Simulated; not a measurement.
# TaAl2N3: from a guess to a relaxed structure, part 2 of 3

Where does this trial cell of TaAl2N3 go when cell and atoms are let free?

DFT PBE, scalar-relativistic, plane waves, PAW.

## (4) Rough relaxation on the coarse mesh

input.yaml

```yaml
crystal:
  lattice:
    - [3.35072915, 0.0, 0.0]
    - [-1.67536458, 2.90181657, 0.0]
    - [0.0, 0.0, 16.21936585]
  atoms:
    - { symbol: Ta, position: [0.0, 0.0, 0.5] }
    - { symbol: Ta, position: [0.0, 0.0, 0.0] }
    - { symbol: Al, position: [0.0, 0.0, 0.83333333] }
    - { symbol: Al, position: [0.0, 0.0, 0.16666667] }
    - { symbol: Al, position: [0.0, 0.0, 0.33333333] }
    - { symbol: Al, position: [0.0, 0.0, 0.66666667] }
    - { symbol: "N", position: [0.33333333, 0.66666667, 0.91666667] }
    - { symbol: "N", position: [0.33333333, 0.66666667, 0.25] }
    - { symbol: "N", position: [0.33333333, 0.66666667, 0.58333333] }
    - { symbol: "N", position: [0.66666667, 0.33333333, 0.08333333] }
    - { symbol: "N", position: [0.66666667, 0.33333333, 0.41666667] }
    - { symbol: "N", position: [0.66666667, 0.33333333, 0.75] }
basis:
  ecutwfc: 420
kpoints:
  mp_grid: { grid: [6, 6, 1] }
hamiltonian:
  xc: pbe
scf:
  occupations: { method: gaussian, width: 0.1 }
  lower_state_search: "off"
output:
  forces: true
  stress: true
  eigenvalues: true
relax:
  adjacent_minimum: "off"
  f_tol: 0.04
  max_steps: 70
  cell: { stress_tol: 0.4 }
```

The run is started by

```
dft run input.yaml --threads 1 --pin off --max-ram 2560MiB --backend cpu --events-out ev --progress --plain --runs-dir out
```

The program printed:

```text
Warning: RAYON_NUM_THREADS=1 ignored (pool sized by the plan → 1); use --threads N
Engine: dft, aarch64-unknown-linux-gnu
Pseudopotentials: kind: paw
Pseudopotential: Ta, paw, valence charge 13, recommended cutoff 420 eV (normal), Ta.paw
Pseudopotential: Al, paw, valence charge 3, recommended cutoff 420 eV (normal), Al.paw
Pseudopotential: N, paw, valence charge 5, recommended cutoff 420 eV (normal), N.paw
Functional definition: PBE
  parameter kappa = 0.804
  parameter beta = 0.06672455060314922
  exchange = pbe_x(kappa = kappa, mu = beta*pi^2/3)
  correlation = pbe_c(beta = beta)
Crystal: 12 atoms, lattice volume = 157.704 Å³
Basis set: ecut = 420 eV, 3103 PW (Γ), exchange–correlation on 48×48×240 points (8 copies of the dense FFT grid, shifted against one another)
Bands: 46, of which v1, the nominal top of the filled ones, is band 34 counted from 1 (33 counted from 0)
Symmetry: 24 space group operations
Space group: P63/mmc (ITA 194), of the structure as read, at distance tolerance 5.4e-5 Å
k-points: 7 of 36
Non-local potential: Ta, projectors of the file, l = 0: 3, l = 1: 2, l = 2: 2, l = 3: 1
Non-local potential: Al, projectors of the file, l = 0: 2, l = 1: 2, l = 2: 1
Non-local potential: N, projectors of the file, l = 0: 2, l = 1: 2, l = 2: 1
PAW form: soft (Blöchl's): semilocal exchange-correlation on the pseudo side does not see the compensation charge
PAW one-centre angular grid: Ta, 590 points (default); XC on 64 Gauss nodes
PAW one-centre angular grid: Al, 110 points (default); XC on 64 Gauss nodes
PAW one-centre angular grid: N, 110 points (default); XC on 64 Gauss nodes
Initial density: superposition of atomic densities (neutral atoms: chi_scale 0, normalization atom), corrected by the library's trained network
Initial wavefunctions: pseudopotential atomic-orbital guess
Functional: x = pbe(κ = 0.804, μ = 0.2195149727645171), c = pbe(β = 0.06672455060314922)
SCF iter   1: F=—  HF=-24321.453083 eV  |F-HF|=—  |Δ(HF+E_count)|=         —  Δρ=6.44e-3  dr2=1.65e-1  ethr=1.77e-3  ⟨swp⟩=6.7  Hψ=1403  notcnv=0
preconditioner: auto → Resta (q_TF=auto, 2.371 Å⁻¹)  ε∞=6.7  [insulator: Δε(μ)=0.232 eV  Ē_g=8.959 eV  σ=0.100 eV  W_gap=0.66  n_scr=42 (ndim 8)  ℏωp=21.3 eV  f_vac=0.000  D(μ)=3.03/eV (n_scr^D=8)  ε∞_Penn≈6.7]
SCF iter   2: F=—  HF=-24321.436344 eV  |F-HF|=—  |Δ(HF+E_count)|=   1.67e-2  Δρ=3.50e-3  dr2=5.40e-2  ethr=2.43e-4  ⟨swp⟩=1.0  Hψ=378  notcnv=0  defer=1
SCF iter   3: F=—  HF=-24321.427387 eV  |F-HF|=—  |Δ(HF+E_count)|=   8.96e-3  Δρ=6.50e-4  dr2=1.18e-3  ethr=7.94e-5  ⟨swp⟩=2.0  Hψ=377  notcnv=0  defer=1
SCF iter   4: F=—  HF=-24321.427144 eV  |F-HF|=—  |Δ(HF+E_count)|=   2.43e-4  Δρ=2.07e-4  dr2=8.43e-5  ethr=1.73e-6  ⟨swp⟩=2.1  Hψ=433  notcnv=0  defer=1
SCF iter   5: F=—  HF=-24321.427124 eV  |F-HF|=—  |Δ(HF+E_count)|=   2.04e-5  Δρ=5.80e-5  dr2=5.76e-6  ethr=1.24e-7  ⟨swp⟩=2.0  Hψ=426  notcnv=0  defer=12
SCF iter   6: F=—  HF=-24321.427124 eV  |F-HF|=—  |Δ(HF+E_count)|=   5.45e-8  Δρ=1.11e-5  dr2=2.65e-7  ethr=8.48e-9  ⟨swp⟩=2.0  Hψ=455  notcnv=0  defer=12
SCF iter   7: F=-24321.427124 eV  HF=-24321.427124 eV  |F-HF|=6.35e-9  |Δ(HF+E_count)|=   9.99e-8  Δρ=2.51e-6  dr2=1.28e-8  ethr=1.47e-10  ⟨swp⟩=10.6  Hψ=1393  notcnv=0
SCF 1 converged in 7 iterations: F = -24321.427124 eV  dr2 = 1.28e-8
relax step   1: F+E_penalty+E_count = -24321.42712383 eV  Δ(F+E_penalty+E_count) = +0.000e0 eV  max|allowed force component| = 4.960e-1 eV/Å  Δτ_max = 0.0000 Å  P = -37.154 GPa  Ω = 157.704 Å³  (7 SCF iters, dr2 threshold 1.00e-7 eV, accepted)
Crystal: 12 atoms, lattice volume = 139.236 Å³
Basis set: ecut = 420 eV, 2753 PW (Γ), exchange–correlation on 48×48×240 points (8 copies of the dense FFT grid, shifted against one another)
Initial density: handed on by an earlier stage of this run
Initial wavefunctions: those handed on with the density
iter 1 solved again at ethr=1.20e-3 eV; its pass at ethr=3.10e-3 eV (dr2=8.16e-1 eV) is discarded
SCF iter   1: F=—  HF=-24325.808307 eV  |F-HF|=—  |Δ(HF+E_count)|=         —  Δρ=1.48e-2  dr2=8.09e-1  ethr=1.20e-3  ⟨swp⟩=1.1  Hψ=1607  notcnv=0
preconditioner: auto → Resta (q_TF=auto, 2.421 Å⁻¹)  ε∞=6.1  [insulator: Δε(μ)=0.279 eV  Ē_g=10.033 eV  σ=0.100 eV  W_gap=0.77  n_scr=42 (ndim 8)  ℏωp=22.7 eV  f_vac=0.000  D(μ)=2.40/eV (n_scr^D=8)  ε∞_Penn≈6.1]
SCF iter   2: F=—  HF=-24325.662996 eV  |F-HF|=—  |Δ(HF+E_count)|=   1.45e-1  Δρ=6.15e-3  dr2=2.00e-1  ethr=1.19e-3  ⟨swp⟩=3.6  Hψ=510  notcnv=0
SCF iter   3: F=—  HF=-24325.624177 eV  |F-HF|=—  |Δ(HF+E_count)|=   3.88e-2  Δρ=1.44e-3  dr2=4.99e-3  ethr=2.95e-4  ⟨swp⟩=2.6  Hψ=487  notcnv=0  defer=3
SCF iter   4: F=—  HF=-24325.623547 eV  |F-HF|=—  |Δ(HF+E_count)|=   6.31e-4  Δρ=4.28e-4  dr2=3.57e-4  ethr=7.34e-6  ⟨swp⟩=1.9  Hψ=437  notcnv=0  defer=3
SCF iter   5: F=—  HF=-24325.623464 eV  |F-HF|=—  |Δ(HF+E_count)|=   8.30e-5  Δρ=7.95e-5  dr2=1.32e-5  ethr=5.25e-7  ⟨swp⟩=2.0  Hψ=418  notcnv=0  defer=3
SCF iter   6: F=-24325.623462 eV  HF=-24325.623463 eV  |F-HF|=4.77e-7  |Δ(HF+E_count)|=   8.91e-7  Δρ=1.78e-5  dr2=8.17e-7  ethr=1.76e-9  ⟨swp⟩=11.4  Hψ=1625  notcnv=0
the search or the solves at the SCF's close seem to have found levels that the self-consistency loop had missed (the run counts 2). By its estimate they hold under 1e-12 electrons; where the run keeps them, the occupations were computed again with them
SCF 2 converged in 6 iterations: F = -24325.623462 eV  dr2 = 8.17e-7
relax step   2: F+E_penalty+E_count = -24325.62346245 eV  Δ(F+E_penalty+E_count) = -4.196e0 eV  max|allowed force component| = 1.473e0 eV/Å  Δτ_max = 0.0158 Å  P = -28.227 GPa  Ω = 139.236 Å³  energy of the carried Pulay correction = +4.413e-2 eV  (6 SCF iters, dr2 threshold 1.20e-6 eV, accepted)
Crystal: 12 atoms, lattice volume = 123.239 Å³
Basis set: ecut = 420 eV, 2357 PW (Γ), exchange–correlation on 48×48×240 points (8 copies of the dense FFT grid, shifted against one another)
iter 1 solved again at ethr=8.36e-4 eV; its pass at ethr=3.10e-3 eV (dr2=5.69e-1 eV) is discarded
SCF iter   1: F=—  HF=-24329.021782 eV  |F-HF|=—  |Δ(HF+E_count)|=         —  Δρ=1.77e-2  dr2=5.64e-1  ethr=8.36e-4  ⟨swp⟩=1.9  Hψ=1841  notcnv=0
preconditioner: auto → Resta (q_TF=auto, 2.471 Å⁻¹)  ε∞=5.7  [insulator: Δε(μ)=0.174 eV  Ē_g=11.078 eV  σ=0.100 eV  W_gap=0.66  n_scr=30 (ndim 8)  ℏωp=24.1 eV  f_vac=0.000  D(μ)=2.24/eV (n_scr^D=8)  ε∞_Penn≈5.7]
SCF iter   2: F=—  HF=-24328.899729 eV  |F-HF|=—  |Δ(HF+E_count)|=   1.22e-1  Δρ=7.51e-3  dr2=1.20e-1  ethr=8.30e-4  ⟨swp⟩=3.6  Hψ=562  notcnv=0
SCF iter   3: F=—  HF=-24328.874559 eV  |F-HF|=—  |Δ(HF+E_count)|=   2.52e-2  Δρ=1.97e-3  dr2=5.13e-3  ethr=1.76e-4  ⟨swp⟩=2.6  Hψ=513  notcnv=0
SCF iter   4: F=—  HF=-24328.874410 eV  |F-HF|=—  |Δ(HF+E_count)|=   1.49e-4  Δρ=3.33e-4  dr2=1.52e-4  ethr=7.54e-6  ⟨swp⟩=2.3  Hψ=515  notcnv=0
SCF iter   5: F=—  HF=-24328.874361 eV  |F-HF|=—  |Δ(HF+E_count)|=   4.92e-5  Δρ=6.45e-5  dr2=5.91e-6  ethr=2.23e-7  ⟨swp⟩=2.0  Hψ=423  notcnv=0
SCF iter   6: F=-24328.874360 eV  HF=-24328.874361 eV  |F-HF|=6.36e-7  |Δ(HF+E_count)|=   3.71e-7  Δρ=2.29e-5  dr2=8.29e-7  ethr=1.76e-9  ⟨swp⟩=9.9  Hψ=1488  notcnv=0
the search or the solves at the SCF's close seem to have found levels that the self-consistency loop had missed (the run counts 2). By its estimate they hold under 1e-12 electrons; where the run keeps them, the occupations were computed again with them
SCF 3 converged in 6 iterations: F = -24328.874360 eV  dr2 = 8.29e-7
relax step   3: F+E_penalty+E_count = -24328.87436020 eV  Δ(F+E_penalty+E_count) = -3.251e0 eV  max|allowed force component| = 1.470e0 eV/Å  Δτ_max = 0.0925 Å  P = -14.694 GPa  Ω = 123.239 Å³  energy of the carried Pulay correction = +8.707e-2 eV  (6 SCF iters, dr2 threshold 1.20e-6 eV, accepted)
[... 12 lines left out ...]
relax step   4: F+E_penalty+E_count = -24330.05527499 eV  Δ(F+E_penalty+E_count) = -1.181e0 eV  max|allowed force component| = 2.437e-1 eV/Å  Δτ_max = 0.1278 Å  P = +4.704 GPa  Ω = 111.013 Å³  energy of the carried Pulay correction = +1.233e-1 eV  (6 SCF iters, dr2 threshold 1.20e-6 eV, accepted)
[... 12 lines left out ...]
relax step   5: F+E_penalty+E_count = -24330.09041222 eV  Δ(F+E_penalty+E_count) = -3.514e-2 eV  max|allowed force component| = 3.406e-1 eV/Å  Δτ_max = 0.0086 Å  P = +0.352 GPa  Ω = 112.938 Å³  energy of the carried Pulay correction = +1.174e-1 eV  (6 SCF iters, dr2 threshold 1.20e-6 eV, accepted)
[... 12 lines left out ...]
relax step   6: F+E_penalty+E_count = -24330.09737440 eV  Δ(F+E_penalty+E_count) = -6.962e-3 eV  max|allowed force component| = 1.630e-2 eV/Å  Δτ_max = 0.0083 Å  P = +0.039 GPa  Ω = 113.070 Å³  energy of the carried Pulay correction = +1.170e-1 eV  (6 SCF iters, dr2 threshold 1.20e-6 eV, accepted)
[... 12 lines left out ...]
relax step   7: F+E_penalty+E_count = -24330.07056319 eV  Δ(F+E_penalty+E_count) = +2.681e-2 eV  max|allowed force component| = 1.699e-2 eV/Å  Δτ_max = 0.0000 Å  P = -0.435 GPa  Ω = 113.070 Å³  stress off target by 4.89e-1 GPa  SCF on the basis re-selected at this cell (its energy is not comparable with the rows above)  (6 SCF iters)
[... 13 lines left out ...]
relax step   8: F+E_penalty+E_count = -24330.07150266 eV  Δ(F+E_penalty+E_count) = -9.395e-4 eV  max|allowed force component| = 3.761e-4 eV/Å  Δτ_max = 0.0012 Å  P = +0.005 GPa  Ω = 112.875 Å³  energy of the carried Pulay correction = +6.080e-4 eV  (6 SCF iters, dr2 threshold 5.97e-7 eV, accepted)
iter 1 solved again at ethr=8.37e-8 eV; its pass at ethr=3.10e-3 eV (dr2=5.69e-5 eV) is discarded
SCF iter   1: F=—  HF=-24330.070986 eV  |F-HF|=—  |Δ(HF+E_count)|=         —  Δρ=1.10e-5  dr2=2.12e-8  ethr=8.37e-8  ⟨swp⟩=3.1  Hψ=2334  notcnv=0
preconditioner: auto → none  [insulator: Δε(μ)=0.165 eV  Ē_g=11.653 eV  σ=0.100 eV  W_gap=0.62  n_scr=12 (ndim 8)  ℏωp=25.2 eV  f_vac=0.000  D(μ)=2.07/eV (n_scr^D=8)  ε∞_Penn≈5.7]
SCF iter   2: F=—  HF=-24330.070933 eV  |F-HF|=—  |Δ(HF+E_count)|=   5.29e-5  Δρ=5.10e-6  dr2=6.42e-9  ethr=3.12e-11  ⟨swp⟩=3.1  Hψ=718  notcnv=0
iter 3 did not close the SCF: its close was put off for the readings that it lacked (scf_convergence_deferred on its scf_iter line)
SCF iter   3: F=-24330.070933 eV  HF=-24330.070933 eV  |F-HF|=3.68e-9  |Δ(HF+E_count)|=   1.22e-8  Δρ=2.36e-6  dr2=7.66e-10  ethr=9.45e-12  ⟨swp⟩=2.0  Hψ=445  notcnv=0
iter 4 did not close the SCF: its close was put off for the readings that it lacked (scf_convergence_deferred on its scf_iter line)
SCF iter   4: F=-24330.070933 eV  HF=-24330.070933 eV  |F-HF|=3.42e-10  |Δ(HF+E_count)|=   3.41e-9  Δρ=8.11e-7  dr2=1.45e-10  ethr=1.13e-12  ⟨swp⟩=2.0  Hψ=472  notcnv=0
iter 5 did not close the SCF: its close was put off for the readings that it lacked (scf_convergence_deferred on its scf_iter line)
SCF iter   5: F=-24330.070933 eV  HF=-24330.070933 eV  |F-HF|=1.82e-11  |Δ(HF+E_count)|=  3.93e-10  Δρ=1.86e-7  dr2=8.54e-12  ethr=1.00e-12  ⟨swp⟩=1.0  Hψ=322  notcnv=0
SCF iter   6: F=-24330.070933 eV  HF=-24330.070933 eV  |F-HF|=3.64e-12  |Δ(HF+E_count)|=  7.28e-12  Δρ=6.67e-8  dr2=2.58e-12  ethr=1.00e-12  ⟨swp⟩=2.7  Hψ=796  notcnv=0
SCF 9 converged in 6 iterations: F = -24330.070933 eV  dr2 = 2.58e-12
relax step   9: F+E_penalty+E_count = -24330.07093280 eV  Δ(F+E_penalty+E_count) = +5.699e-4 eV  max|allowed force component| = 3.766e-4 eV/Å  Δτ_max = 0.0000 Å  P = -0.003 GPa  Ω = 112.875 Å³  stress off target by 3.35e-3 GPa  SCF on the basis re-selected at this cell (its energy is not comparable with the rows above)  (6 SCF iters)
basis re-selected at this cell: Δ(F+E_penalty+E_count) = +5.699e-4 eV, ΔP = -0.007 GPa vs the last step (what re-selecting the basis moved, of the pressure what is left beyond the Pulay correction that the steps carried, after the strain that the cell walked since its last selection, with what the two solves' SCF thresholds leave and, on support functions, any second-order correction that the steps lacked; it is no measure of the basis error at this ecutwfc). This SCF's stress stands 3.35e-3 GPa from its target on what of the cell is left free (relax.cell.stress_tol is 4.00e-1 GPa) and its largest allowed force component is 3.77e-4 eV/Å (relax.f_tol is 4.00e-2 eV/Å): within both
SCF converged after 6 iterations
Free energy (F): -24330.070933 eV
Harris-Foulkes:  -24330.070933 eV  (|F-HF|=3.64e-12)
Internal energy: -24330.060598 eV  (E = F + TS)
E sigma→0 (E₀):  -24330.065766 eV
Entropy (-TS):   -0.010334 eV (-0.861 meV/atom)
Fermi energy:    14.909415 eV
--- Per-component energies (eV) ---
  E_band       = -49.448791
  E_kinetic    = 1642.364038
  E_local      = -3128.627758  (includes V_loc(G=0)·N_el)
  E_nonlocal   = 337.701608
  E_hartree    = 1228.115793
  E_xc         = -969.932447
  E_vxc        = -1000.762501  (∫ρ·V_xc dr)
  E_paw        = -19427.093524  (= ΣΔE_a)
  E_vpaw       = -356.356601  (= ΣTr[D̂ρ^β])
  E_aug_tail   = 0.000788  (compensation charges beyond the density's cutoff)
  E_ewald      = -4012.589097
  E_smearing   = -0.010334  (= −TS)
  E_closure    = -0.000000  (closes the sum)
  Σ components = -24330.070933   (vs F -24330.070933, Δ=0.00e0)
--- Forces (eV/Å), atoms counted from 1 ---
  atom   1  Ta     0.00000000     0.00000000     0.00000000
  atom   2  Ta     0.00000000    -0.00000000     0.00000000
  atom   3  Al     0.00000000    -0.00000000     0.00037656
  atom   4  Al    -0.00000000     0.00000000    -0.00037656
  atom   5  Al     0.00000000     0.00000000     0.00037656
  atom   6  Al    -0.00000000    -0.00000000    -0.00037656
  atom   7  N     -0.00000000    -0.00000000    -0.00023522
  atom   8  N      0.00000000     0.00000000     0.00000000
  atom   9  N     -0.00000000    -0.00000000     0.00023522
  atom  10  N      0.00000000     0.00000000     0.00023522
  atom  11  N      0.00000000     0.00000000    -0.00023522
  atom  12  N      0.00000000    -0.00000000     0.00000000
  max |Σ_I F_I| component: 6.48e-17 eV/Å
--- Stress (GPa, compression-positive) ---
       -0.003346      -0.000000       0.000000
       -0.000000      -0.003346       0.000000
        0.000000       0.000000      -0.000984
  P = ⅓ Tr σ = -0.0026 GPa (-0.026 kbar)
--- Band table (eV; the first three rows and the last of 7) ---
  k-point 0: bands = ["-53.3444", "-53.3444", "-20.0697", "-20.0697", "-19.4019", "-19.4019", "-19.4019", "-19.4019", "-3.2132", "-2.8841", "-2.4286", "-1.4335", "-1.1833", "-0.3709", "5.6464", "7.0178", "7.2602", "9.9136", "10.3024", "11.4543", "11.4543", "11.4810", "11.4810", "12.7619", "12.8898", "12.8898", "13.1637", "13.1637", "13.2812", "13.2812", "13.5377", "13.5457", "13.5457", "14.5396", "15.9292", "15.9292", "15.9294", "15.9294", "18.4952", "19.2577", "19.2577", "19.2931", "19.2931", "19.3178", "19.5084", "19.8421"]
  k-point 1: bands = ["-53.3210", "-53.3210", "-20.0120", "-20.0120", "-19.7038", "-19.7037", "-19.4682", "-19.4682", "-2.7130", "-2.4566", "-1.9287", "-1.1951", "-0.7761", "-0.2158", "6.3384", "7.2490", "7.7023", "9.2593", "10.2028", "10.6455", "10.7740", "10.9034", "11.1075", "11.4212", "11.4888", "11.6186", "12.0678", "12.3088", "12.3514", "12.6062", "12.9361", "13.1928", "13.8645", "14.4711", "15.3843", "15.6971", "16.6678", "16.6818", "18.5176", "19.2274", "19.5178", "19.5789", "20.1842", "20.3981", "20.9085", "21.0355"]
  k-point 2: bands = ["-53.2739", "-53.2739", "-20.2716", "-20.2716", "-19.8939", "-19.8939", "-19.5978", "-19.5978", "-1.4553", "-1.3182", "-0.8771", "-0.5187", "-0.0322", "0.2280", "6.9881", "7.3867", "7.5115", "7.6540", "8.0302", "8.4596", "8.8579", "9.6469", "10.0918", "10.7408", "10.7634", "10.8733", "10.9996", "11.6616", "11.8440", "12.1564", "12.3391", "12.7424", "12.8540", "13.1744", "16.9419", "17.1086", "18.6876", "18.7029", "19.2850", "19.3181", "19.8299", "19.9761", "20.0934", "20.2078", "20.3399", "20.8115"]
  k-point 6: bands = ["-53.2384", "-53.2384", "-20.2006", "-20.2006", "-20.2006", "-20.2006", "-19.8051", "-19.8051", "0.0946", "0.0946", "0.1249", "0.1249", "0.3989", "0.3989", "6.8864", "7.3050", "7.6816", "7.7719", "7.7719", "7.9424", "7.9424", "8.5959", "8.5959", "8.7522", "9.1957", "9.6098", "9.6098", "9.9540", "11.0009", "11.0009", "11.1214", "11.1214", "15.8633", "15.8633", "16.0539", "16.0539", "18.3072", "18.3778", "19.9169", "19.9169", "19.9760", "19.9760", "20.1031", "20.8513", "22.9430", "23.0004"]
--- Relaxed structure (7 steps of the walk, 7 accepted, 2 SCFs on fresh bases) ---
  F+E_penalty+E_count = -24330.07093280 eV   max|allowed force component| = 3.766e-4 eV/Å   (the final SCF, on the basis selected at the relaxed cell)
  cell:  # Å, volume = 112.8746 Å³
    - [2.8867634143445837, 2.4870313761310275e-9, 0.0]
    - [-1.443381709326124, 2.500010450294397, 0.0]
    - [0.0, 0.0, 15.640230013319577]
  atoms:
    - { symbol: Ta, position: [-9.716000335214877e-34, 1.454143961900003e-34, 0.5] }
    - { symbol: Ta, position: [-5.164349181682377e-34, 5.62991074255235e-34, 7.130256065577749e-20] }
    - { symbol: Al, position: [-8.35980524917924e-33, 3.72661836831374e-33, 0.8282161928011303] }
    - { symbol: Al, position: [3.815602943690672e-33, -5.144812005956484e-33, 0.17178380719886976] }
    - { symbol: Al, position: [8.404733118174458e-33, -5.8527565780755474e-33, 0.3282161928011303] }
    - { symbol: Al, position: [-2.7853954697287705e-33, 5.142507497875787e-33, 0.6717838071988699] }
    - { symbol: N, position: [0.33333333333333337, 0.6666666666666669, 0.9028341421096929] }
    - { symbol: N, position: [0.33333333333333337, 0.6666666666666669, 0.25] }
    - { symbol: N, position: [0.33333333333333337, 0.6666666666666669, 0.5971658578903073] }
    - { symbol: N, position: [0.6666666666666667, 0.3333333333333335, 0.09716585789030725] }
    - { symbol: N, position: [0.6666666666666667, 0.3333333333333335, 0.4028341421096928] }
    - { symbol: N, position: [0.6666666666666667, 0.3333333333333335, 0.75] }
```

Wall time 31 s (1 thread of Arm Neoverse V2, shared host); peak memory 0.42 GiB.

Step by step:

```csv
step,energy from step 1 (eV/cell),largest force component (eV/Å),pressure (GPa),volume (Å³)
1,0.0000,0.4960,-37.15,157.70
2,-4.1963,1.4734,-28.23,139.24
3,-7.4472,1.4703,-14.69,123.24
4,-8.6282,0.2437,4.70,111.01
5,-8.6633,0.3406,0.35,112.94
6,-8.6702,0.0163,0.04,113.07
7,-8.6434,0.0170,-0.43,113.07
8,-8.6444,0.0004,0.00,112.87
9,-8.6438,0.0004,0.00,112.87
```

Step 1 is the start. Steps 7, 9 each repeat the geometry before them on a plane-wave basis chosen anew, so the energy can jump there without any move.

|  | before | after | change |
| --- | --- | --- | --- |
| a (Å) | 3.351 | 2.887 | -13.8 % |
| b (Å) | 3.351 | 2.887 | -13.8 % |
| c (Å) | 16.219 | 15.640 | -3.6 % |
| volume (Å³/atom) | 13.14 | 9.41 | -28.4 % |
| shortest distance (Å) | 2.360 | 2.035 | -13.8 % |
| space group (0.01 Å) | P6_3/mmc | P6_3/mmc | same |

Forces and stress were held to the start's 24 operations: a distortion of lower symmetry was not tested.

(Part 2 of 3 ends here.)
